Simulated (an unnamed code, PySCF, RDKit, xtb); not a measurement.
**Solving AlNH3BrO, step by step**

Only the formula AlNH3BrO is given. Aim: find the structure of lowest free energy at 298.15 K, then its properties.

Plan: many cheap relaxations first (GFN2-xTB), then density-functional screening, relaxation at PBE0-D3(BJ)/def2-SVP, vibrations and a final energy. The numbers are computed, not measured.

7 further runs of the same task are left out: 7 set aside as unsound or not needed.

### Step 1. Candidates

All bonding patterns within simple valence rules are listed by program: one Lewis structure each, at most two rings and one unusual centre or charged pair. O–O, O–halogen and N–halogen bonds and N–N–N chains are not drawn. That gives 8 candidates.

```
label                   SMILES     spin
 c017      [NH2][Al]([OH])[Br]  singlet
 c233        N=[O+][AlH2-][Br]  singlet
 c381       O=[NH+][AlH2-][Br]  singlet
 c420      [O-][NH2+][AlH][Br]  singlet
 c566  [Br][Al@@H-]1[NH2+][O]1  singlet
 c784  [Br][Al@@H-]1[NH][OH+]1  singlet
 c885           O[NH][AlH][Br]  singlet
 c910            N[O][AlH][Br]  singlet
```

Candidates are built by distance geometry, with a force field where one applies, in up to four conformers (letters a to d). 6 starts with atoms placed at random are added, to find patterns that the rules miss.

### Step 2. Search with GFN2-xTB

All 19 starts are relaxed the same way. One of them, c017a (enumerated, embedded by distance geometry and UFF), in full:

File start.xyz:

```xyz
7
c017a
Al    -1.196640     0.654469    -1.805778
Br     1.095073     0.739160    -2.570204
N     -2.048941     2.283796    -1.324475
O     -2.038328    -0.934062    -1.754297
H     -2.376997     2.147349    -0.339121
H     -2.911237     2.343707    -1.956259
H     -1.866242    -1.262194    -0.822962
```

On the command line:

```sh
xtb start.xyz --gfn 2 --opt
```

What it wrote, shortened:

```text
* xtb version 6.7.1
[...]
          :  # basis functions                  31          :
[...]
          :  # electrons                        24          :
[...]
          :  Hamiltonian                  GFN2-xTB          :
[...]
          :  net charge                          0          :
          :  unpaired electrons                  0          :
[...]
   *** convergence criteria satisfied after 15 iterations ***
[...]
   *** GEOMETRY OPTIMIZATION CONVERGED AFTER 37 ITERATIONS ***
[...]
   *** convergence criteria satisfied after 3 iterations ***
[...]
         ::                     SUMMARY                     ::
         :::::::::::::::::::::::::::::::::::::::::::::::::::::
         :: total energy             -13.825482064476 Eh    ::
         :: gradient norm              0.000882865141 Eh/a0 ::
         :: HOMO-LUMO gap              4.055555553571 eV    ::
         ::.................................................::
         :: SCC energy               -13.930443742512 Eh    ::
         :: -> isotropic ES            0.078483640160 Eh    ::
         :: -> anisotropic ES         -0.000765656109 Eh    ::
         :: -> anisotropic XC         -0.014031545628 Eh    ::
         :: -> dispersion             -0.003423486249 Eh    ::
         :: repulsion energy           0.104961678037 Eh    ::
         :: add. restraining           0.000000000000 Eh    ::
         :: total charge               0.000000000000 e     ::
         :::::::::::::::::::::::::::::::::::::::::::::::::::::
[...]
        12        2.0000           -0.3984078             -10.8412 (HOMO)
        13                         -0.2493689              -6.7857 (LUMO)
[...]
     #   Z          covCN         q      C6AA      α(0)
     1  13 Al       2.314     0.393   107.246    22.163
     2  35 Br       0.793    -0.185   189.760    22.209
     3   7 N        2.505    -0.407    30.607     8.216
     4   8 O        1.542    -0.465    22.236     6.361
     5   1 H        0.861     0.172     1.262     1.760
     6   1 H        0.861     0.177     1.232     1.739
     7   1 H        0.807     0.315     0.678     1.293
[...]
     #   Z sym  total        # sym  WBO       # sym  WBO       # sym  WBO
 ---------------------------------------------------------------------------
     1  13 Al   3.965 --     4 O    1.369     3 N    1.286     2 Br   1.210
     2  35 Br   1.336 --     1 Al   1.210
     3   7 N    3.247 --     1 Al   1.286     6 H    0.928     5 H    0.926
     4   8 O    2.299 --     1 Al   1.369     7 H    0.859
     5   1 H    0.971 --     3 N    0.926
     6   1 H    0.969 --     3 N    0.928
     7   1 H    0.901 --     4 O    0.859
 ---------------------------------------------------------------------------
[...]
molecular dipole:
                 x           y           z       tot (Debye)
 q only:       -0.751       0.013       0.517
   full:       -1.727      -0.146       1.240       5.417
molecular quadrupole (traceless):
[...]
          | TOTAL ENERGY              -13.825482064476 Eh   |
          | GRADIENT NORM               0.000882865141 Eh/α |
          | HOMO-LUMO GAP               4.055555553571 eV   |
           -------------------------------------------------
[...]
```

### Step 3. Distinct minima at GFN2-xTB

19 of the 19 relaxations converged; 9 ended on a minimum already found. 10 distinct structures remain:

```
label             start             SMILES after     spin  energy (kcal/mol)           note
 c337  random and drawn      [NH2][Al]([OH])[Br]  singlet                0.0               
c910b             drawn            N[O][AlH][Br]  singlet               52.2               
c381a             drawn  [Br][Al@@H-]1[NH2+][O]1  singlet               56.2  bonds changed
c885d             drawn  [Br][Al@@H-]1[NH][OH+]1  singlet               72.4  bonds changed
c885c             drawn  [Br][Al@@H-]1[NH][OH+]1  singlet               72.8  bonds changed
 c172            random    [NH2][AlH]1[O][Br]1 ‡  singlet               74.1               
c233b             drawn        N=[O+][AlH2-][Br]  singlet              103.5               
 c692            random    [Br][AlH2]1[NH][O]1 ‡  singlet              104.5               
c233a             drawn        N=[O+][AlH2-][Br]  singlet              105.7               
 c585            random    [BrH][AlH]1[NH][O]1 ‡  singlet              120.9
```

‡ marks the bonded skeleton alone, with all bonds drawn single: no Lewis structure was assigned that passes a check against the bond lengths.

### Step 4. Screening with a density functional

A choice of the minima (the low ones first, few conformers of a pattern, up to a cap) and the lowest that fell apart get a single point at r2SCAN-D4/def2-SVP on the tight-binding geometry, and one at HF/STO-3G for comparison. The lowest singlets are also tried as triplets at the same geometry (label ending in t). The first, c337:

File input.yaml:

```yaml
crystal:
  periodic: [false, false, false]
  atoms:
    - {symbol: Al, position_ang: [-0.121345, 0.015312, -0.510831]}
    - {symbol: Br, position_ang: [-0.578493, -0.667516, -2.603380]}
    - {symbol: N, position_ang: [-0.983428, 1.442646, 0.086011]}
    - {symbol: O, position_ang: [0.978986, -0.831376, 0.354468]}
    - {symbol: H, position_ang: [-0.856240, 1.849856, 1.000134]}
    - {symbol: H, position_ang: [-1.670401, 1.976705, -0.425525]}
    - {symbol: H, position_ang: [1.619330, -1.333407, 0.835365]}
basis:
  gaussian: {orbitals: def2-SVP}
hamiltonian: {xc: {name: r2SCAN}, dispersion: d4}
scf: {lower_state_search: off}
output: {orbitals: {seedname: orbitals}}
```

On the command line:

```sh
dft run input.yaml --threads 2 --pin off --max-ram 4350MiB --events-out events.jsonl --progress --plain --runs-dir runs
```

What it wrote, shortened:

```text
Warning: RAYON_NUM_THREADS=2 ignored (pool sized by the plan → 2); use --threads N
Functional definition: r2SCAN
  name "r2SCAN"
[...]
1027 factors; their error is unknown
[...]
mean field -80217.46173724 eV, -2947.9373454952 hartree, gradient 6.0e-6 eV, S^2 0.000000; 0 other end points of the search recorded, 0 dependent functions left out
reference -80217.46174748 eV, -2947.9373458715 hartree; 33, 33 occupied and 60, 60 virtual orbitals, 1027 factors
Total energy: -80217.49446898 eV, -2947.9385483645 hartree
Checks for a lower state left out: stability, starts, cluster_reference, orbital_swaps, neighbouring_geometries, increment
```

Run time: 1.9 s. Hardware: 2 threads of Intel Xeon Platinum 8375C at 2.90GHz (Ice Lake), shared host.

Relative energies in kcal/mol, each column from its lowest structure that stays in one piece:

```
 label                   SMILES     spin  GFN2-xTB  HF/STO-3G  r2SCAN-D4/def2-SVP
  c337      [NH2][Al]([OH])[Br]  singlet       0.0        0.0                 0.0
 c381a  [Br][Al@@H-]1[NH2+][O]1  singlet      56.2       13.8                65.3
 c910b            N[O][AlH][Br]  singlet      52.2       51.6                81.4
 c885d  [Br][Al@@H-]1[NH][OH+]1  singlet      72.4       38.7                89.3
 c337t      [NH2][Al]([OH])[Br]  triplet         –          –               126.8
c910bt            N[O][AlH][Br]  triplet         –          –               197.3
c381at  [Br][Al@@H-]1[NH2+][O]1  triplet         –          –               199.9
```

### Step 5. Patterns that tight binding lost

Some ordinary bonding patterns rearranged or fell apart under GFN2-xTB. Their starts are relaxed at r2SCAN-D4/def2-SVP instead (label ending in r). The first, c381ar:

File input.yaml:

```yaml
crystal:
  periodic: [false, false, false]
  atoms:
    - {symbol: Al, position_ang: [-1.431112, -0.887188, -1.807478]}
    - {symbol: Br, position_ang: [-0.154765, -0.292530, 0.127170]}
    - {symbol: N, position_ang: [-0.817319, 0.153428, -3.311772]}
    - {symbol: O, position_ang: [0.276383, 0.098963, -3.626177]}
    - {symbol: H, position_ang: [-1.520854, 0.759536, -3.768190]}
    - {symbol: H, position_ang: [-1.155179, -2.436608, -2.107711]}
    - {symbol: H, position_ang: [-2.960366, -0.640496, -1.541074]}
basis:
  gaussian:
    orbitals: def2-SVP
hamiltonian:
  xc: r2scan
  dispersion: d4
scf:
  lower_state_search: "off"
relax:
  f_tol: 0.01
output:
  orbitals: {seedname: orbitals}
```

On the command line:

```sh
dft run input.yaml --threads 2 --pin off --max-ram 4350MiB --events-out events.jsonl --progress --plain --runs-dir runs
```

What it wrote, shortened:

```text
Warning: RAYON_NUM_THREADS=2 ignored (pool sized by the plan → 2); use --threads N
[...]
[... 2 set-up lines as earlier in the session ...]
[...]
1027 factors; their error is unknown
[...]
mean field -80211.45736935 eV, -2947.7166890451 hartree, gradient 9.8e-6 eV, S^2 0.000000; 0 other end points of the search recorded, 0 dependent functions left out
[...]
reference -80211.45737939 eV, -2947.7166894139 hartree; 33, 33 occupied and 60, 60 virtual orbitals, 1027 factors
relax step   1: F+E_penalty+E_count = -80211.49050326 eV  Δ(F+E_penalty+E_count) = +0.000e0 eV  max|allowed force component| = 5.829e0 eV/Å  Δτ_max = 0.0000 Å  (19 SCF iters, accepted)
[...]
relax step   6: F+E_penalty+E_count = -80212.23559965 eV  Δ(F+E_penalty+E_count) = -3.819e-2 eV  max|allowed force component| = 3.466e-1 eV/Å  Δτ_max = 0.1500 Å  (28 SCF iters, accepted)
[...]
relax step  23: F+E_penalty+E_count = -80212.37728937 eV  Δ(F+E_penalty+E_count) = -4.659e-6 eV  max|allowed force component| = 7.671e-4 eV/Å  Δτ_max = 0.0014 Å  (14 SCF iters, accepted)
Total energy: -80212.37729913 eV, -2947.7504958410 hartree
Atom 0 at    -1.451711    -0.863179    -1.546882 Å, force     0.000177    -0.000336     0.000350 eV/Å
Atom 1 at    -0.029083    -0.534042     0.188346 Å, force    -0.000052     0.000047    -0.000257 eV/Å
Atom 2 at    -0.826861     0.073434    -3.192140 Å, force    -0.000349     0.000095     0.000489 eV/Å
Atom 3 at     0.189916     0.644151    -3.482414 Å, force     0.000201    -0.000131     0.000207 eV/Å
Atom 4 at    -1.465551    -0.097289    -4.022596 Å, force    -0.000075    -0.000139    -0.000767 eV/Å
Atom 5 at    -1.242785    -2.180848    -2.467022 Å, force     0.000223     0.000184    -0.000147 eV/Å
Atom 6 at    -2.937137    -0.287123    -1.512524 Å, force    -0.000124     0.000280     0.000125 eV/Å
Dipole moment:    -0.258700     0.087605    -0.667917 e Å
Checks for a lower state left out: stability, starts, cluster_reference, orbital_swaps, neighbouring_geometries, increment
```

Run time: 40 s. Hardware: 2 threads of Intel Xeon Platinum 8375C at 2.90GHz (Ice Lake), shared host.

Energies at r2SCAN-D4/def2-SVP after that relaxation, from the lowest structure of the screen (which was not relaxed at this level):

```
 label              SMILES     spin  energy (kcal/mol)
c381ar  O=[NH+][AlH2-][Br]  singlet              118.0
```

### Step 6. Relaxing the best candidates

3 candidates are relaxed at PBE0-D3(BJ)/def2-SVP (chosen among the lowest in one piece). The first, c337:

File input.yaml:

```yaml
crystal:
  periodic: [false, false, false]
  atoms:
    - {symbol: Al, position_ang: [-0.121345, 0.015312, -0.510831]}
    - {symbol: Br, position_ang: [-0.578493, -0.667516, -2.603380]}
    - {symbol: "N", position_ang: [-0.983428, 1.442646, 0.086011]}
    - {symbol: O, position_ang: [0.978986, -0.831376, 0.354468]}
    - {symbol: H, position_ang: [-0.856240, 1.849856, 1.000134]}
    - {symbol: H, position_ang: [-1.670401, 1.976705, -0.425525]}
    - {symbol: H, position_ang: [1.619330, -1.333407, 0.835365]}
basis:
  gaussian: {orbitals: def2-SVP}
hamiltonian: {xc: pbe0, dispersion: d3bj}
scf: {lower_state_search: "off"}
relax: {f_tol: 0.003}
```

On the command line:

```sh
dft run input.yaml --threads 2 --pin off --max-ram 4350MiB --events-out events.jsonl --progress --plain --runs-dir runs
```

What it wrote, shortened:

```text
Warning: RAYON_NUM_THREADS=2 ignored (pool sized by the plan → 2); use --threads N
[...]
Functional definition: PBE0
  name "PBE0"
[...]
956 factors; integrals over basis functions are off by at most 3.4e-4 eV
[...]
mean field -80205.02625819 eV, -2947.4803500692 hartree, gradient 3.1e-6 eV, S^2 0.000000; 0 other end points of the search recorded, 0 dependent functions left out
[...]
reference -80205.02628508 eV, -2947.4803510572 hartree; 33, 33 occupied and 60, 60 virtual orbitals, 956 factors
relax step   1: F+E_penalty+E_count = -80205.14339656 eV  Δ(F+E_penalty+E_count) = +0.000e0 eV  max|allowed force component| = 6.282e-1 eV/Å  Δτ_max = 0.0000 Å  (15 SCF iters, accepted)
[...]
relax step   4: F+E_penalty+E_count = -80205.16398459 eV  Δ(F+E_penalty+E_count) = -3.084e-3 eV  max|allowed force component| = 9.649e-2 eV/Å  Δτ_max = 0.0193 Å  (20 SCF iters, accepted)
[...]
relax step  15: F+E_penalty+E_count = -80205.27901305 eV  Δ(F+E_penalty+E_count) = -2.369e-6 eV  max|allowed force component| = 1.061e-3 eV/Å  Δτ_max = 0.0009 Å  (12 SCF iters, accepted)
Total energy: -80205.27903934 eV, -2947.4896396050 hartree
Atom 0 at    -0.107762     0.045151    -0.434640 Å, force     0.000650    -0.001061    -0.000844 eV/Å
Atom 1 at    -0.462965    -0.766372    -2.510326 Å, force     0.000195     0.000267     0.001015 eV/Å
Atom 2 at    -0.995055     1.464285     0.093668 Å, force    -0.000413     0.000918     0.000863 eV/Å
Atom 3 at     0.996864    -0.687369     0.621890 Å, force    -0.000527     0.000396    -0.000143 eV/Å
Atom 4 at    -0.896564     1.892843     1.006499 Å, force    -0.000053    -0.000105    -0.000227 eV/Å
Atom 5 at    -1.672308     1.965073    -0.468265 Å, force    -0.000128     0.000017    -0.000369 eV/Å
Atom 6 at     1.526198    -1.461392     0.427416 Å, force     0.000276    -0.000431    -0.000296 eV/Å
Dipole moment:    -0.006651     0.121973     0.188804 e Å
Checks for a lower state left out: stability, starts, cluster_reference, orbital_swaps, neighbouring_geometries, increment
```

It took 22 s on 2 threads of Intel Xeon Platinum 8375C at 2.90GHz (Ice Lake), shared host.

Energy change by step (eV): 0.0000, -0.0132, -0.0175, -0.0206, 0.0580, -0.0254, -0.0484, 0.0024, -0.0789, -0.1053, -0.1218, -0.1353, -0.1339, -0.1356, -0.1356.

After the run. Bond lengths: Al1–Br2 2.257 Å, Al1–N3 1.755 Å, Al1–O4 1.695 Å, N3–H5 1.013 Å, N3–H6 1.013 Å, O4–H7 0.958 Å. Angles: Br2–Al1–N3 119.2°, Br2–Al1–O4 121.4°, N3–Al1–O4 119.4°, Al1–N3–H5 124.3°, Al1–N3–H6 124.8°, Al1–O4–H7 125.7°, H5–N3–H6 110.8°.

### Step 7. After refinement

```
label     spin  r2SCAN-D4/def2-SVP (kcal/mol)  PBE0-D3(BJ)/def2-SVP, relaxed (kcal/mol)  time
 c337  singlet                            0.0                                       0.0  22 s
c381a  singlet                           65.3                                      64.3  13 s
c910b  singlet                           81.4                                      75.5  49 s
```

c337: Bond lengths: Al1–Br2 2.257 Å, Al1–N3 1.755 Å, Al1–O4 1.695 Å, N3–H5 1.013 Å, N3–H6 1.013 Å, O4–H7 0.958 Å. Angles: Br2–Al1–N3 119.2°, Br2–Al1–O4 121.4°, N3–Al1–O4 119.4°, Al1–N3–H5 124.3°, Al1–N3–H6 124.8°, Al1–O4–H7 125.7°, H5–N3–H6 110.8°.

c381a: Bond lengths: Al1–Br2 2.265 Å, Al1–N3 1.970 Å, Al1–O4 1.782 Å, N3–O4 1.435 Å, N3–H5 1.023 Å, Al1–H6 1.571 Å, N3–H7 1.022 Å. Some angles: Br2–Al1–N3 111.9°, Br2–Al1–O4 116.9°, N3–Al1–O4 44.6°, Al1–N3–O4 60.7°, Al1–O4–N3 74.7°, Br2–Al1–H6 121.0°, N3–Al1–H6 117.1°, O4–Al1–H6 120.7°, Al1–N3–H5 123.7°, Al1–N3–H7 127.0°.

c910b: Bond lengths: Al1–Br2 2.246 Å, Al1–O4 1.715 Å, N3–O4 1.417 Å, N3–H5 1.023 Å, N3–H6 1.023 Å, Al1–H7 1.569 Å. Angles: Br2–Al1–O4 122.8°, Al1–O4–N3 120.1°, Br2–Al1–H7 121.9°, O4–Al1–H7 115.4°, O4–N3–H5 104.2°, O4–N3–H6 104.2°, H5–N3–H6 103.8°.

### Step 8. Harmonic analysis of the finalists

The lowest few in one piece go on as finalists. Harmonic vibrations at PBE0-D3(BJ)/def2-SVP test each finalist and give the zero-point energy and the thermal terms. The first, c337:

File input.yaml:

```yaml
crystal:
  periodic: [false, false, false]
  atoms:
    - {symbol: Al, position_ang: [-0.107762, 0.045151, -0.434640]}
    - {symbol: Br, position_ang: [-0.462965, -0.766372, -2.510326]}
    - {symbol: "N", position_ang: [-0.995055, 1.464285, 0.093668]}
    - {symbol: O, position_ang: [0.996864, -0.687369, 0.621890]}
    - {symbol: H, position_ang: [-0.896564, 1.892843, 1.006499]}
    - {symbol: H, position_ang: [-1.672308, 1.965073, -0.468265]}
    - {symbol: H, position_ang: [1.526198, -1.461392, 0.427416]}
basis:
  gaussian:
    orbitals: def2-SVP
hamiltonian:
  xc: {name: PBE0}
  dispersion: d3bj
scf:
  lower_state_search: "off"
phonons: {}
```

On the command line:

```sh
dft run input.yaml --threads 2 --pin off --max-ram 4350MiB --events-out events.jsonl --progress --plain --runs-dir runs
```

What it wrote, shortened:

```text
Warning: RAYON_NUM_THREADS=2 ignored (pool sized by the plan → 2); use --threads N
[... 2 set-up lines as earlier in the session ...]
[...]
954 factors; integrals over basis functions are off by at most 3.6e-4 eV
[...]
mean field -80205.16056644 eV, -2947.4852858064 hartree, gradient 2.8e-6 eV, S^2 0.000000; 0 other end points of the search recorded, 0 dependent functions left out
[...]
reference -80205.16059276 eV, -2947.4852867734 hartree; 33, 33 occupied and 60, 60 virtual orbitals, 954 factors
[...]
954 factors; integrals over basis functions are off by at most 3.6e-4 eV
mean field -80205.16049728 eV, -2947.4852832645 hartree, gradient 1.6e-6 eV, S^2 0.000000; 0 other end points of the search recorded, 0 dependent functions left out
[...]
reference -80205.16052359 eV, -2947.4852842317 hartree; 33, 33 occupied and 60, 60 virtual orbitals, 954 factors
[...]
954 factors; integrals over basis functions are off by at most 3.6e-4 eV
[...]
Total energy: -80205.27904156 eV, -2947.4896396867 hartree
Atom 0 at    -0.107762     0.045151    -0.434640 Å, force     0.000679    -0.001100    -0.000851 eV/Å
Atom 1 at    -0.462965    -0.766372    -2.510326 Å, force     0.000194     0.000284     0.001043 eV/Å
Atom 2 at    -0.995055     1.464285     0.093668 Å, force    -0.000446     0.000931     0.000820 eV/Å
Atom 3 at     0.996864    -0.687369     0.621890 Å, force    -0.000523     0.000384    -0.000156 eV/Å
Atom 4 at    -0.896564     1.892843     1.006499 Å, force    -0.000047    -0.000097    -0.000200 eV/Å
Atom 5 at    -1.672308     1.965073    -0.468265 Å, force    -0.000118     0.000009    -0.000360 eV/Å
Atom 6 at     1.526198    -1.461392     0.427416 Å, force     0.000260    -0.000410    -0.000295 eV/Å
Dipole moment:    -0.006652     0.121973     0.188804 e Å
Vibrations: 153.66 189.86 237.70 281.21 358.69 383.55 386.88 566.62 670.97 806.13 950.52 1518.21 3629.90 3726.97 3997.24 cm⁻¹, zero-point energy 1.107062 eV
Checks for a lower state left out: stability, starts, cluster_reference, orbital_swaps, neighbouring_geometries, increment
```

Wall time 51 s (2 threads of Intel Xeon Platinum 8375C at 2.90GHz (Ice Lake), shared host).

### Step 9. Zero-point energy and free-energy terms

At 298.15 K and 1 atm, ideal gas, rigid rotor and harmonic oscillator:

```
label                   SMILES     spin  point group  lowest mode (cm⁻¹)  zero-point (kcal/mol)  G − E (kcal/mol)
 c337      [NH2][Al]([OH])[Br]  singlet           Cs                 154                   25.5               6.1
c381a  [Br][Al@@H-]1[NH2+][O]1  singlet           C1                 126                   25.2               5.9
c910b            N[O][AlH][Br]  singlet           Cs                  65                   24.6               4.6
```

Chiral structures get −RT ln 2 for their mirror image.

### Step 10. Last filter: a higher level

Each finalist gets a single point at CCSD(T)/def2-TZVP.

c337, CCSD(T)/def2-TZVP:

Changes to input.yaml since step 8:

```diff
@@ -11,9 +11,3 @@
 basis:
-  gaussian:
-    orbitals: def2-SVP
-hamiltonian:
-  xc: {name: PBE0}
-  dispersion: d3bj
-scf:
-  lower_state_search: "off"
-phonons: {}
+  gaussian: {orbitals: def2-TZVP}
+correlation: {method: ccsd_t, frozen_orbitals: {Br: 9, "N": 1, O: 1, Al: 5, H: 0}}
```

On the command line:

```sh
dft run input.yaml --threads 2 --pin off --max-ram 4350MiB --events-out events.jsonl --progress --plain --runs-dir runs
```

What it wrote, shortened:

```text
Warning: RAYON_NUM_THREADS=2 ignored (pool sized by the plan → 2); use --threads N
Functional definition: HF
  name "HF"
[...]
1102 factors; integrals over basis functions are off by at most 1.2e-3 eV
[...]
mean field -80155.01260872 eV, -2945.6423823514 hartree, gradient 5.5e-6 eV, S^2 0.000000; 0 other end points of the search recorded, 0 dependent functions left out
16 core orbitals not correlated: weight in the atoms' cores, before any rotation towards them, 0.999 or more for the frozen orbitals, at most 0.001 for the correlated occupied ones
reference -80155.01260872 eV, -2945.6423823514 hartree; 17, 17 occupied and 132, 132 virtual orbitals, 1102 factors
second order -21.59115268 eV of doubles, -0.00000000 eV of singles
cycle   1  -21.54993613 eV  change    4.1e-2 eV  update   8.6e-2
[...]
cycle   8  -22.05971118 eV  change    1.7e-5 eV  update   3.9e-5
perturbative correction -0.76095995 eV, -0.0279647622 hartree
Total energy: -80177.83327985 eV, -2946.4810265470 hartree
```

It took 35 s on 2 threads of Intel Xeon Platinum 8375C at 2.90GHz (Ice Lake), shared host; peak memory 1.4 GiB.

[end of part 1 of 2]
